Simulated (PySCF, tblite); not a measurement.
# C5H7N3SeSi: geometry, infrared bands and NMR shifts

Aim: predict the infrared bands and NMR shifts of C5H7N3SeSi (`Cc1cn([Si@H]([SeH])C#N)cn1`).

Programs: tblite 0.8.0 and PySCF 2.14.0, with density-fitted response routines of our own. Each step states its level of theory. These are calculated values for one molecule in the gas phase, unless marked as measured. Atoms are numbered from 0 throughout.

**1. The molecule as given**

17 atoms, charge 0, multiplicity 1; geometry from: force field or distance geometry start.

Bonds of the start (Å): C0–C1 1.48, C1–C2 1.40, C2–N3 1.35, N3–Si4 1.80, Si4–Se5 2.27, Si4–C6 1.80, C6–N7 1.15, N3–C8 1.33, C8–N9 1.37, N9–C1 1.35, C0–H10 1.10, C0–H11 1.13, C0–H12 1.12, C2–H13 1.08, Si4–H14 1.48, Se5–H15 1.53, C8–H16 1.08.

**2. Optimising the geometry with GFN2-xTB**

What the job is given:

```
{"job": {"kind": "relax", "xc": "GFN2-xTB", "basis": "xTB"}, "charge": 0, "multiplicity": 1}
C     -3.108100    -0.465600     0.022200
C     -1.755300     0.111500    -0.174800
C     -0.547300    -0.528000     0.114700
N      0.407700     0.364000    -0.216900
Si     2.153400    -0.012800    -0.013500
Se     2.426400    -1.859500     1.285100
C      2.976100     1.416700     0.695200
N      3.505500     2.313200     1.173100
C     -0.111300     1.502300    -0.668900
N     -1.474200     1.351800    -0.640000
H     -3.723800     0.131200     0.703400
H     -3.609800    -0.474800    -0.988300
H     -3.047600    -1.520200     0.395100
H     -0.440000    -1.530100     0.503800
H      2.696800    -0.269600    -1.364500
H      3.190400    -2.889200     0.452400
H      0.454100     2.371100    -0.989100
```

Run with:

```bash
> OMP_NUM_THREADS=1 python probes_run.py task.json out
```

This one command runs all jobs of the session in turn.

Output:

```text
step      E/eV     max force
  0    -759.82725    3.833
  1    -760.19868    3.903
  2    -760.09740    6.108
  3    -760.33050    1.243
  4    -760.36235    0.650
  5    -760.38394    0.731
  6    -760.39936    0.350
  7    -760.40735    0.270
  8    -760.41944    0.284
  9    -760.42616    0.257
 10    -760.43295    0.251
 11    -760.43818    0.215
 12    -760.44292    0.202
 13    -760.44655    0.165
 14    -760.44985    0.189
 15    -760.45240    0.159
 16    -760.45411    0.150
 17    -760.45557    0.119
 18    -760.45678    0.139
 19    -760.45777    0.109
 20    -760.45857    0.060
 21    -760.45932    0.098
 22    -760.46034    0.141
 23    -760.46175    0.148
 24    -760.46319    0.102
 25    -760.46427    0.074
 26    -760.46504    0.067
 27    -760.46575    0.095
 28    -760.46662    0.100
 29    -760.46762    0.083
 30    -760.46868    0.092
 31    -760.46977    0.084
 32    -760.47079    0.080
 33    -760.47149    0.057
 34    -760.47193    0.047
 35    -760.47230    0.055
 36    -760.47269    0.064
 37    -760.47315    0.060
 38    -760.47363    0.051
 39    -760.47415    0.056
 40    -760.47482    0.073
 41    -760.47576    0.086
 42    -760.47689    0.079
 43    -760.47793    0.075
 44    -760.47903    0.090
 45    -760.48027    0.101
 46    -760.48169    0.107
 47    -760.48348    0.112
 48    -760.48557    0.119
 49    -760.48799    0.113
 50    -760.49045    0.103
 51    -760.49222    0.107
 52    -760.46789    0.707
 53    -760.49359    0.077
 54    -760.49437    0.075
 55    -760.49550    0.262
 56    -760.49826    0.079
 57    -760.49942    0.086
 58    -760.50222    0.134
 59    -760.50363    0.084
 60    -760.50505    0.089
 61    -760.50717    0.105
 62    -760.50942    0.091
 63    -760.51082    0.076
 64    -760.51176    0.084
 65    -760.51299    0.097
 66    -760.51498    0.121
 67    -760.51829    0.146
 68    -760.52255    0.171
 69    -760.52636    0.229
 70    -760.52663    0.255
 71    -760.53061    0.127
 72    -760.53190    0.096
 73    -760.53495    0.082
 74    -760.53643    0.097
 75    -760.53775    0.102
 76    -760.53860    0.070
 77    -760.53922    0.062
 78    -760.53978    0.062
 79    -760.54014    0.070
 80    -760.54072    0.053
 81    -760.54112    0.036
 82    -760.54141    0.047
 83    -760.54164    0.050
 84    -760.54193    0.056
 85    -760.54217    0.043
 86    -760.54229    0.023
 87    -760.54234    0.018
 88    -760.54237    0.013
 89    -760.54240    0.014
 90    -760.54243    0.013
 91    -760.54245    0.017
 92    -760.54248    0.018
 93    -760.54252    0.018
 94    -760.54257    0.023
 95    -760.54262    0.022
 96    -760.54266    0.021
 97    -760.54269    0.014
 98    -760.54271    0.008
```

Hardware: 1 thread of Arm Neoverse N1, shared host.

Step by step: (not every step is listed) (the energy doesn't fall at every step)

```
step  energy from step 0 (eV)  largest force (eV/Å)
   0                   0.0000                3.8328
   1                  -0.3714                3.9034
   2                  -0.2701                6.1080
   3                  -0.5032                1.2430
   4                  -0.5351                0.6500
   5                  -0.5567                0.7314
   6                  -0.5721                0.3495
   7                  -0.5801                0.2700
   8                  -0.5922                0.2836
  16                  -0.6269                0.1504
  24                  -0.6359                0.1015
  32                  -0.6435                0.0805
  40                  -0.6476                0.0728
  48                  -0.6583                0.1192
  56                  -0.6710                0.0790
  64                  -0.6845                0.0836
  72                  -0.7046                0.0959
  80                  -0.7135                0.0534
  88                  -0.7151                0.0127
  93                  -0.7153                0.0179
  94                  -0.7153                0.0229
  95                  -0.7154                0.0218
  96                  -0.7154                0.0208
  97                  -0.7154                0.0139
  98                  -0.7155                0.0075
```

Distances of close pairs at the start and the end, largest changes first:

```
   bond  before (Å)  after (Å)  change (Å)
Se5–H15       1.529      1.436      -0.093
  C8–N9       1.371      1.290      -0.082
 Si4–C6       1.795      1.871      +0.076
 N3–Si4       1.797      1.737      -0.060
 C0–H11       1.128      1.089      -0.039
  N3–C8       1.330      1.369      +0.039
  C1–C2       1.397      1.360      -0.038
 C0–H12       1.120      1.087      -0.034
```

The end geometry stands in the next job.

**3. Vibrational analysis with GFN2-xTB**

What the job is given:

```
{"job": {"kind": "ir", "xc": "GFN2-xTB", "basis": "xTB"}, "charge": 0, "multiplicity": 1}
C     -3.188990    -0.364779    -0.003972
C     -1.773965     0.064137    -0.142385
C     -0.630274    -0.642233     0.060846
N      0.428609     0.204650    -0.202461
Si     2.123091    -0.177723    -0.210143
Se     2.366629    -2.084806     0.998431
C      2.984068     1.258990     0.623085
N      3.541905     2.117130     1.134077
C     -0.156703     1.390542    -0.558063
N     -1.445140     1.340227    -0.531428
H     -3.714401     0.306956     0.671660
H     -3.687240    -0.320654    -0.971025
H     -3.239599    -1.379881     0.380520
H     -0.465647    -1.656776     0.370354
H      2.626073    -0.284689    -1.579706
H      3.799376    -2.011397     1.064766
H      0.425209     2.252336    -0.815541
```

Output:

```text
mode    cm-1     km/mol
  1      16.3      0.79
  2      56.0      2.93
  3      61.0      1.22
  4      69.4      3.10
  5      77.5      6.33
  6     147.5     22.53
  7     169.4      5.35
  8     184.1      1.60
  9     273.1      1.18
 10     299.5      6.30
 11     312.7      0.87
 12     344.9      8.66
 13     387.4     29.95
 14     485.7     47.16
 15     586.2     20.46
 16     599.2     33.77
 17     610.1    185.83
 18     621.0    201.78
 19     640.7     22.58
 20     678.5    107.28
 21     710.3     48.64
 22     743.9      5.11
 23     807.2      1.30
 24     985.7      1.61
 25     989.5      3.23
 26    1020.4     50.20
 27    1034.8      9.86
 28    1106.2     69.54
 29    1164.2     19.12
 30    1245.8     20.84
 31    1299.6    180.80
 32    1359.1    197.31
 33    1396.0     19.43
 34    1460.7      3.47
 35    1474.6      4.70
 36    1516.5    132.33
 37    1600.0     44.44
 38    2095.3    316.15
 39    2255.5    222.77
 40    2355.3     25.67
 41    3015.5     17.23
 42    3032.2     16.75
 43    3048.2     22.64
 44    3136.3     28.06
 45    3173.0     15.81
```

Hardware: 1 thread of Arm Neoverse N1, shared host.

The strongest bands and the atoms that carry them (share of the mass-weighted mode):

```
cm⁻¹  km/mol                               atoms
 610   185.8                            H14 74 %
 621   201.8                  H14 56 %, Si4 18 %
 678   107.3                  H14 31 %, Si4 28 %
1300   180.8           C1 44 %, N3 19 %, N9 10 %
1359   197.3  N3 33 %, C1 20 %, N9 14 %, C2 13 %
1516   132.3                    C8 48 %, N9 32 %
2095   316.1                            H15 99 %
2256   222.8                            H14 97 %
```

**4. Shielding tensors: PBE0/pcSseg-1**

The job, as its differences from that of step 3:

```diff
@@ -1,2 +1,2 @@
-{"job": {"kind": "ir", "xc": "GFN2-xTB", "basis": "xTB"}, "charge": 0, "multiplicity": 1}
+{"job": {"kind": "nmr", "xc": "PBE0", "basis": "pcSseg-1"}, "charge": 0, "multiplicity": 1}
 C     -3.188990    -0.364779    -0.003972
```

Level: GIAO PBE0/pcSseg-1 NMR shielding, non-relativistic, gas phase.

Output:

```text
coarse grid: 72312 points
cycle   1  E = -3048.8583565004  dE =  7.278e-01  |g| = 8.577e-01  |ddm| = 4.181e+00
cycle   2  E = -3048.6366693514  dE =  2.217e-01  |g| = 1.184e+00  |ddm| = 1.605e+00
cycle   3  E = -3048.9093955596  dE = -2.727e-01  |g| = 4.673e-01  |ddm| = 1.279e+00
cycle   4  E = -3048.9536168378  dE = -4.422e-02  |g| = 9.505e-02  |ddm| = 2.928e-01
cycle   5  E = -3048.9550529576  dE = -1.436e-03  |g| = 4.482e-02  |ddm| = 9.084e-02
cycle   6  E = -3048.9554474416  dE = -3.945e-04  |g| = 1.228e-02  |ddm| = 3.820e-02
cycle   7  E = -3048.9554778693  dE = -3.043e-05  |g| = 4.153e-03  |ddm| = 1.184e-02
cycle   8  E = -3048.9554812864  dE = -3.417e-06  |g| = 9.542e-04  |ddm| = 3.684e-03
final grid: 151624 points
cycle   9  E = -3048.9554929443  dE =  2.726e-07  |g| = 1.509e-03  |ddm| = 2.800e-03
cycle  10  E = -3048.9554917387  dE =  1.206e-06  |g| = 2.754e-03  |ddm| = 3.157e-03
cycle  11  E = -3048.9554934441  dE = -1.705e-06  |g| = 4.308e-04  |ddm| = 1.991e-03
cycle  12  E = -3048.9554934851  dE = -4.104e-08  |g| = 6.956e-05  |ddm| = 2.896e-04
cycle  13  E = -3048.9554934862  dE = -1.103e-09  |g| = 1.370e-05  |ddm| = 6.341e-05
cycle  14  E = -3048.9554934863  dE = -3.138e-11  |g| = 6.038e-06  |ddm| = 1.571e-05
converged SCF energy = -3048.9554934863

GIAO shielding tensors (ppm)
atom      isotropic    diamagn.    paramagn.     s11        s22        s33       span
  0 C      170.653     245.112     -74.459    159.195    164.474    188.290     29.096
  1 C       38.544     265.187    -226.642    -37.791     32.521    120.903    158.694
  2 C       68.205     256.152    -187.947    -12.336     84.230    132.721    145.057
  3 N       96.514     334.031    -237.517      5.663    100.626    183.252    177.589
  4 Si     385.390     879.125    -493.735    345.770    372.070    438.328     92.558
  5 Se    2200.901    3001.827    -800.926   2003.554   2046.004   2553.146    549.592
  6 C       63.372     263.097    -199.724    -52.466    -46.930    289.512    341.978
  7 N      -97.020     337.279    -434.299   -294.646   -279.196    282.781    577.428
  8 C       44.258     252.428    -208.170    -31.298     54.816    109.255    140.553
  9 N      -53.053     335.289    -388.342   -265.298   -117.245    223.383    488.682
 10 H       29.075      27.547       1.529     24.690     26.976     35.560     10.870
 11 H       29.132      27.152       1.979     24.927     26.690     35.778     10.851
 12 H       29.577      28.960       0.617     24.289     29.622     34.820     10.531
 13 H       25.283      35.124      -9.842     19.821     24.096     31.931     12.110
 14 H       25.613      27.216      -1.603     21.567     23.815     31.458      9.890
 15 H       30.821      27.711       3.110     20.385     24.809     47.269     26.884
 16 H       24.170      31.972      -7.802     19.447     25.103     27.961      8.513
```

It took 1.8 min on 1 thread of Arm Neoverse N1, shared host; peak memory 1.1 GiB.

Shifts follow as δ = σ(reference) − σ, with reference shieldings (ppm) from runs at the same level and on the same kind of geometry: 1H TMS 31.72, 13C TMS 186.9, 29Si TMS 349.2, 15N NH3 267.7, 77Se Me2Se 1758. The references are single molecules in the gas phase, so shifts against H2O, NH3, PH3, H3PO4 or CFCl3 are not on the usual liquid scales and can be off by tens of ppm. Atoms listed in one row are averaged.

```
        atoms                                              environment  σ (ppm)  δ (ppm)
           C1      substituted aromatic carbon next to a ring nitrogen     38.5    148.4
           C8                 aromatic CH between two ring heteroatoms     44.3    142.7
           C6                                           nitrile carbon     63.4    123.6
           C2                      aromatic CH next to a ring nitrogen     68.2    118.7
           C0                        methyl carbon on an aromatic ring    170.7     16.3
          H16  hydrogen on an aromatic CH between two ring heteroatoms    24.17     7.55
          H13       hydrogen on an aromatic CH next to a ring nitrogen    25.28     6.43
          H14                 hydrogen on a silicon bonded to C, N, Se    25.61     6.10
H10, H11, H12          hydrogen on a methyl carbon on an aromatic ring    29.26     2.46
          H15                      hydrogen on a selenium bonded to Si    30.82     0.90
           N7                                         nitrile nitrogen    -97.0    364.7
           N9                       pyridine-type nitrogen of an azole    -53.1    320.8
           N3                               pyrrole-type ring nitrogen     96.5    171.2
          Si4                            silicon bonded to C, N, Se, H    385.4    -36.2
          Se5                                 selenium bonded to Si, H     2201     -443
```

Charges from the same density, by scheme (e):

```
atoms  Mulliken    IAO  Hirshfeld  ESP fit
   C0     -0.12  -0.43      -0.12    -0.77
   C1     -0.15   0.08       0.03     0.66
   C2      0.11  -0.15      -0.05    -0.63
   N3     -0.71  -0.38      -0.12     0.22
  Si4      1.00   0.92       0.41    -0.09
  Se5     -0.39  -0.18      -0.03    -0.22
   C6     -0.21  -0.18      -0.04     0.32
   N7     -0.18  -0.17      -0.18    -0.39
   C8      0.32   0.05       0.04     0.09
   N9     -0.40  -0.32      -0.20    -0.58
```

Mayer bond orders: C0–C1 1.08, C1–C2 1.56, C2–N3 1.06, N3–Si4 0.85, Si4–Se5 1.01, Si4–C6 0.80, C6–N7 2.91, N3–C8 1.11, C8–N9 1.69, N9–C1 1.29.

Ring of atoms C1, C2, N3, C8, N9: NICS(0) -11.5, NICS(1) -10.6, NICS(1)zz -27.5 ppm (means of both faces).

**5. Summary of results**

| quantity | value |
| --- | --- |
| strongest single infrared mode (GFN2-xTB) | 2095 cm⁻¹, 316 km/mol |
| zero-point energy (GFN2-xTB) | 69.5 kcal/mol |
| 13C shifts against TMS (PBE0/pcSseg-1) | 148.4, 142.7, 123.6, 118.7, 16.3 ppm |
| 1H shifts against TMS (PBE0/pcSseg-1, means over atoms taken as alike) | 7.55, 6.43, 6.10, 2.46, 0.90 ppm |
| 15N shifts against NH3 (PBE0/pcSseg-1) | 364.7, 320.8, 171.2 ppm |
| 29Si shifts against TMS (PBE0/pcSseg-1) | -36.2 ppm |
| 77Se shifts against Me2Se (PBE0/pcSseg-1) | -443 ppm |

**Reading.** Relaxing lowered the energy by 0.715 eV in 98 steps; the close pair that moved most is Se5–H15, from 1.529 to 1.436 Å. All 45 modes are real, so the xTB geometry is a minimum. The strongest single mode, at 2095 cm⁻¹, moves mainly H15. GFN2-xTB is a fitted tight-binding method: band positions and strengths are rough. Its intensities can rank the bands wrongly. NICS(1)zz of -27 ppm above the planar ring from C1 marks a diatropic (aromatic) ring current. Spin-orbit coupling is left out, which matters for shieldings and couplings at and beside the heavy atoms.
